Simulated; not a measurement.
# Exchange and kinetic functionals tested on atomic densities: As⁴⁺, Rn, Fr⁺, Cs, P³⁺, Te⁵⁰⁺

One table from this session's results is given with a row withheld; the runs are named, their logs left out.

Program: a radial shooting solver on a logarithmic mesh, Libxc functionals. Level of theory: non-relativistic Kohn-Sham, r2SCAN, spin-polarised, spherical densities, point nucleus; open shells are filled with parallel spins first. These are calculated values, not measurements, unless marked.

### Starting point

| Property | Result |
| --- | --- |
| species | As⁴⁺ ([Ar] 3d10 4s1), Rn ([Rn]), Fr⁺ ([Rn]), Cs ([Xe] 6s1), P³⁺ ([Ne] 3s2), Te⁵⁰⁺ ([He]) |

Set-up of the first run:

Input:

```text
Z 33
configuration [Ar] 3d10 4s1
relativity non-relativistic
functional r2scan,r2scan
spin polarised
nucleus point
```

Steps of the session up to this table: As⁴⁺, [Ar] 3d10 4s1.

One table of the session follows, with a row left open; its other results are not shown here.

It belongs to the step «As⁴⁺, [Ar] 3d10 4s1». Sizes of the orbitals, from the radial functions (bohr):

| level | <r> | outermost maximum (interpolated) | 90 % within | nodes |
| --- | --- | --- | --- | --- |
| 3s up | 0.6075 | 0.530 | 0.906 | 2 |
| 3s down | 0.6073 | 0.530 | 0.905 | 2 |
| 3p up | 0.6203 | 0.525 | 0.949 | 1 |
| 3p down | ? | ? | ? | ? |
| 3d up | 0.6653 | 0.478 | 1.11 | 0 |
| 3d down | 0.6602 | 0.477 | 1.09 | 0 |
| 4s up | 1.700 | 1.53 | 2.46 | 3 |
| 4s down | 1.705 | 1.52 | 2.48 | 3 |

Estimate the missing values for 3p down.

As computed: <r>: 0.6196; outermost maximum (interpolated): 0.525; 90 % within: 0.948; nodes: 1. In the column «<r>» it lies between 3s up (0.6075) and 3p up (0.6203).

Cost: 6 timed runs behind this took 0.09 to 0.4 s of wall time each (median 0.31 s), on one thread (processor not recorded).
